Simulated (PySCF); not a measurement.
# MnF4 (-2): ligand-field states, part 2 of 2

PySCF 2.14.0. Atoms count from 0.

## (5) Ligand-field states: state-averaged CASSCF (bond length × 1.04) in water

What the job is given:

```
{"job": {"kind": "lf", "basis": {"metal": "x2c-TZVPall", "ligand": "x2c-SVPall"}, "nevpt": true, "solvent": "water", "reuse": true}, "charge": -2, "metal": "Mn", "open_shell": "d5"}
Mn     0.000000     0.000000     0.000000
F      1.206893     1.206893     1.206893
F     -1.206893    -1.206893     1.206893
F     -1.206893     1.206893    -1.206893
F      1.206893    -1.206893    -1.206893
```

With the program's defaults for keys left out, this is: state-averaged CASSCF of the metal d shell, SC-NEVPT2 on the averaged canonical orbitals, state-interaction spin-orbit coupling.

Output:

```text
basis functions 104, electrons 63, active (5e, 5o)
start from the orbitals of the previous structure
stage 1: DIIS on the effective Fock matrix, level shift 0.30
cycle   1  E = -1554.5732275133  dE = -1.555e+03  max|g| = 1.427e+00
cycle   2  E = -1555.3090616744  dE = -7.358e-01  max|g| = 2.015e-01
cycle   3  E = -1555.3442639539  dE = -3.520e-02  max|g| = 5.469e-02
cycle   4  E = -1555.3478625537  dE = -3.599e-03  max|g| = 2.599e-02
cycle   5  E = -1555.3497168866  dE = -1.854e-03  max|g| = 1.798e-02
cycle   6  E = -1555.3500882639  dE = -3.714e-04  max|g| = 1.113e-02
cycle   7  E = -1555.3502255037  dE = -1.372e-04  max|g| = 7.201e-03
cycle   8  E = -1555.3502806772  dE = -5.517e-05  max|g| = 4.386e-03
cycle   9  E = -1555.3503010247  dE = -2.035e-05  max|g| = 2.624e-03
cycle  10  E = -1555.3503053300  dE = -4.305e-06  max|g| = 1.440e-03
cycle  11  E = -1555.3503067583  dE = -1.428e-06  max|g| = 7.741e-04
cycle  12  E = -1555.3503071341  dE = -3.757e-07  max|g| = 4.033e-04
cycle  13  E = -1555.3503072731  dE = -1.390e-07  max|g| = 2.094e-04
cycle  14  E = -1555.3503073249  dE = -5.181e-08  max|g| = 1.431e-04
cycle  15  E = -1555.3503073463  dE = -2.140e-08  max|g| = 1.008e-04
cycle  16  E = -1555.3503073555  dE = -9.223e-09  max|g| = 5.885e-05
cycle  17  E = -1555.3503073598  dE = -4.293e-09  max|g| = 5.119e-05
cycle  18  E = -1555.3503073615  dE = -1.759e-09  max|g| = 3.293e-05
cycle  19  E = -1555.3503073624  dE = -8.940e-10  max|g| = 2.684e-05
cycle  20  E = -1555.3503073629  dE = -4.302e-10  max|g| = 1.930e-05
cycle  21  E = -1555.3503073631  dE = -2.117e-10  max|g| = 1.408e-05
cycle  22  E = -1555.3503073632  dE = -1.173e-10  max|g| = 1.143e-05
cycle  23  E = -1555.3503073633  dE = -6.776e-11  max|g| = 9.295e-06
converged average energy = -1555.3503073633

 mult deg   label        CASSCF/cm-1   NEVPT2/cm-1
   6   1   6A1                 0.0           0.0
   4   3   4T1             29440.9       26188.7
   4   3   4T2             30365.9       27638.8
   4   1   4A1             30558.1       27962.2
   4   2   4E              30709.3       28073.5
   4   3   4T1             36528.4       32628.5
   4   3   4T2             37663.5       33036.0
   4   2   4E              38218.3       33736.6
   2   3   2T2             42074.4       38208.2
   2   1   2A2             42677.4       39181.4
   2   3   2T1             42851.0       39541.1
   2   3   2T2             43246.6       40048.1
   2   2   2E              43488.4       40430.5
   2   1   2A1             43594.4       40696.6
   2   3   2T2             47506.9       41655.7
   2   2   2E              49102.6       42982.6
   2   3   2T1             50395.6       44697.6
   4   3   4T1             51474.9       45458.7
   4   1   4A2             51465.2       45464.6
   2   1   2A2             51038.4       45563.7
   2   3   2T2             51596.2       45977.8
   4   3   4T2             51920.9       46115.4
   2   3   2T1             53413.6       48106.5
   2   2   2E              53931.6       48549.5
   2   3   2T1             54115.3       49159.4
   2   1   2A1             55170.8       49245.6
   2   3   2T2             55327.6       50220.3
   2   3   2T1             56002.7       50427.4
   2   2   2E              56004.8       50493.4
   2   3   2T2             56509.9       51356.4
   2   3   2T2             59368.1       52463.3
   2   3   2T1             59878.1       52994.6
   2   1   2A2             59986.4       53346.4
   2   1   2A1             65826.1       57299.1
   2   2   2E              73022.0       63873.8
   2   3   2T2             73298.9       64273.0
   2   2   2E              80483.8       71032.8
   2   3   2T1             80557.8       71204.6
   2   3   2T2             80679.1       71374.4
   2   1   2A1             80700.3       71485.8
   2   3   2T1             98659.3       85615.7
   2   3   2T2            106532.6       92535.6
   2   2   2E             106604.0       92714.9

spin-orbit levels / cm-1
      0.00  x6  6A1 1.00
  26165.78  x2  4T1 1.00
  26170.80  x4  4T1 1.00
  26193.20  x2  4T1 1.00
  26199.43  x4  4T1 1.00
  27611.48  x2  4T2 1.00
  27613.39  x4  4T2 1.00
  27654.10  x4  4T2 1.00
  27672.22  x2  4T2 1.00
  27960.47  x4  4A1 1.00
  28070.04  x2  4E 1.00
  28072.98  x4  4E 0.99
  28074.86  x2  4E 1.00
  32370.50  x4  4T1 0.73 4T2 0.25
  32440.48  x2  4T1 0.82 4T2 0.10 4E 0.08
  32448.44  x4  4T1 0.79 4T2 0.17 4E 0.04
  32556.87  x2  4T1 0.90 4T2 0.08
  32960.83  x2  4T2 0.90 4T1 0.08
  33111.86  x4  4T2 0.82 4T1 0.16
```

It took 5.3 s on 1 thread of Intel Xeon Platinum 8488C, shared host; peak memory 0.27 GiB.

From this job:

| quantity | value |
| --- | --- |
| spin-orbit constant ζ | 307 cm⁻¹ |

Powder susceptibility:

| T (K) | χT (cm³ K/mol) | μ(eff) |
| --- | --- | --- |
| 2 | 4.386 | 5.92 |
| 20 | 4.386 | 5.92 |
| 100 | 4.386 | 5.92 |
| 300 | 4.386 | 5.92 |

## (6) Ligand-field states: state-averaged CASSCF (bond length × 1.08) in water

What the job is given:

```
{"job": {"kind": "lf", "basis": {"metal": "x2c-TZVPall", "ligand": "x2c-SVPall"}, "nevpt": true, "solvent": "water", "reuse": true}, "charge": -2, "metal": "Mn", "open_shell": "d5"}
Mn     0.000000     0.000000     0.000000
F      1.253312     1.253312     1.253312
F     -1.253312    -1.253312     1.253312
F     -1.253312     1.253312    -1.253312
F      1.253312    -1.253312    -1.253312
```

Level: state-averaged CASSCF of the metal d shell, SC-NEVPT2 on the averaged canonical orbitals, state-interaction spin-orbit coupling.

Output:

```text
basis functions 104, electrons 63, active (5e, 5o)
start from the orbitals of the previous structure
stage 1: DIIS on the effective Fock matrix, level shift 0.30
cycle   1  E = -1555.2149048157  dE = -1.555e+03  max|g| = 5.722e-01
cycle   2  E = -1555.3248654080  dE = -1.100e-01  max|g| = 7.715e-02
cycle   3  E = -1555.3311696289  dE = -6.304e-03  max|g| = 2.645e-02
cycle   4  E = -1555.3317978056  dE = -6.282e-04  max|g| = 1.293e-02
cycle   5  E = -1555.3322593622  dE = -4.616e-04  max|g| = 8.661e-03
cycle   6  E = -1555.3324322680  dE = -1.729e-04  max|g| = 5.255e-03
cycle   7  E = -1555.3324556838  dE = -2.342e-05  max|g| = 3.409e-03
cycle   8  E = -1555.3324699250  dE = -1.424e-05  max|g| = 2.240e-03
cycle   9  E = -1555.3324782596  dE = -8.335e-06  max|g| = 1.320e-03
cycle  10  E = -1555.3324798638  dE = -1.604e-06  max|g| = 7.658e-04
...
cycle  30  E = -1555.3324808812  dE = -2.128e-10  max|g| = 3.072e-05
cycle  31  E = -1555.3324808814  dE = -2.208e-10  max|g| = 2.714e-05
cycle  32  E = -1555.3324808816  dE = -1.889e-10  max|g| = 2.478e-05
cycle  33  E = -1555.3324808818  dE = -1.521e-10  max|g| = 2.120e-05
cycle  34  E = -1555.3324808819  dE = -1.205e-10  max|g| = 1.790e-05
cycle  35  E = -1555.3324808820  dE = -9.413e-11  max|g| = 1.681e-05
cycle  36  E = -1555.3324808821  dE = -7.390e-11  max|g| = 1.294e-05
cycle  37  E = -1555.3324808821  dE = -6.139e-11  max|g| = 1.328e-05
cycle  38  E = -1555.3324808822  dE = -4.957e-11  max|g| = 1.180e-05
cycle  39  E = -1555.3324808822  dE = -4.752e-11  max|g| = 1.031e-05
cycle  40  E = -1555.3324808823  dE = -3.661e-11  max|g| = 8.898e-06
converged average energy = -1555.3324808823

 mult deg   label        CASSCF/cm-1   NEVPT2/cm-1
   6   1   6A1                 0.0           0.0
   4   3   4T1             29901.5       26781.1
   4   3   4T2             30593.4       27914.9
   4   1   4A1             30717.2       28137.6
   4   2   4E              30826.2       28221.5
   4   3   4T1             36379.2       32400.3
   4   3   4T2             37989.3       33423.9
   4   2   4E              38373.2       33925.8
   2   3   2T2             42755.9       39172.1
   2   1   2A2             43164.3       39835.2
   2   3   2T1             43278.9       40095.3
   2   3   2T2             43570.6       40482.4
   2   2   2E              43747.0       40770.9
   2   1   2A1             43801.9       40938.2
   2   3   2T2             48064.1       42086.5
   2   2   2E              49490.3       43391.8
   2   3   2T1             50677.9       45000.4
   2   1   2A2             51121.4       45584.0
   4   1   4A2             51681.4       45736.2
   4   3   4T1             51727.7       45765.1
   2   3   2T2             51744.1       46147.7
   4   3   4T2             52023.2       46229.6
   2   3   2T1             53737.4       48502.9
   2   2   2E              54127.7       48858.0
   2   3   2T1             54250.2       49311.6
   2   1   2A1             55518.9       49667.4
   2   3   2T2             55294.5       50377.4
   2   3   2T1             56115.0       50540.9
   2   2   2E              56103.9       50581.0
   2   3   2T2             56324.0       50983.6
   2   3   2T2             59753.9       52882.0
   2   3   2T1             60115.7       53271.8
   2   1   2A2             60193.2       53565.9
   2   1   2A1             66244.6       57793.5
   2   2   2E              73379.9       64300.6
   2   3   2T2             73574.3       64591.4
   2   2   2E              80894.2       71565.0
   2   3   2T1             80946.9       71688.2
   2   3   2T2             81027.7       71800.2
   2   1   2A1             81049.1       71891.3
   2   3   2T1             99184.4       86275.9
   2   3   2T2            107048.3       93195.1
   2   2   2E             107115.8       93349.6

spin-orbit levels / cm-1
      0.00  x6  6A1 1.00
  26760.39  x2  4T1 1.00
  26764.02  x4  4T1 1.00
  26785.40  x2  4T1 1.00
  26791.26  x4  4T1 1.00
  27892.09  x2  4T2 1.00
  27894.04  x4  4T2 1.00
  27927.28  x4  4T2 1.00
  27940.55  x2  4T2 1.00
  28135.82  x4  4A1 1.00
  28218.05  x2  4E 1.00
  28221.13  x4  4E 0.99
  28222.87  x2  4E 1.00
  32235.73  x4  4T1 0.88 4T2 0.10
  32262.59  x2  4T1 0.92 4E 0.06
  32288.50  x4  4T1 0.92 4T2 0.06
  32361.03  x2  4T1 0.97
  33339.48  x2  4T2 0.97
  33449.37  x4  4T2 0.94 4T1 0.05
```

Run time: 6.3 s. Hardware: 1 thread of Intel Xeon Platinum 8488C, shared host; peak memory 0.27 GiB.

In short:

| quantity | value |
| --- | --- |
| spin-orbit constant ζ | 309 cm⁻¹ |

Powder susceptibility:

| T (K) | χT (cm³ K/mol) | μ(eff) |
| --- | --- | --- |
| 2 | 4.386 | 5.92 |
| 20 | 4.386 | 5.92 |
| 100 | 4.386 | 5.92 |
| 300 | 4.386 | 5.92 |

## (7) Ligand field across the series

From the NEVPT2 states (cm⁻¹; the spread is that of the fitted one-electron ligand-field levels):

| step | setting | ground state | next state | orbital spread | Racah B | ζ | μ(eff), 300 K |
| --- | --- | --- | --- | --- | --- | --- | --- |
| 2 | as given | 6A1 | 4T1 at 25445 | 3132 | 887 | 305 | 5.92 |
| 3 | bond length × 0.92 | 6A1 | 4T1 at 23348 | 4723 | 859 | 299 | 5.92 |
| 4 | bond length × 0.96 | 6A1 | 4T1 at 24515 | 3786 | 877 | 302 | 5.92 |
| 5 | bond length × 1.04 | 6A1 | 4T1 at 26189 | 2578 | 898 | 307 | 5.92 |
| 6 | bond length × 1.08 | 6A1 | 4T1 at 26781 | 2133 | 906 | 309 | 5.92 |

## (8) What came out

What follows sums up all 2 parts.

```
                                                         quantity       value
   spin-orbit constant ζ (step 2, state-averaged CASSCF in water)    305 cm⁻¹
ground multiplicity, μ(eff) at 300 K (step 2, 4 donors at 2.01 Å)  6, 5.92 μB
ground multiplicity, μ(eff) at 300 K (step 3, 4 donors at 1.85 Å)  6, 5.92 μB
ground multiplicity, μ(eff) at 300 K (step 4, 4 donors at 1.93 Å)  6, 5.92 μB
ground multiplicity, μ(eff) at 300 K (step 5, 4 donors at 2.09 Å)  6, 5.92 μB
ground multiplicity, μ(eff) at 300 K (step 6, 4 donors at 2.17 Å)  6, 5.92 μB
```

What this shows: In step 2, χT goes from 4.39 at 2 K to 4.39 cm³ K/mol at 300 K: nearly flat, so one level governs the whole range. The spread of the ligand-field levels runs from 2133 cm⁻¹ (bond length × 1.08) to 4723 cm⁻¹ (bond length × 0.92); μ(eff) at 300 K: 5.92 μB.
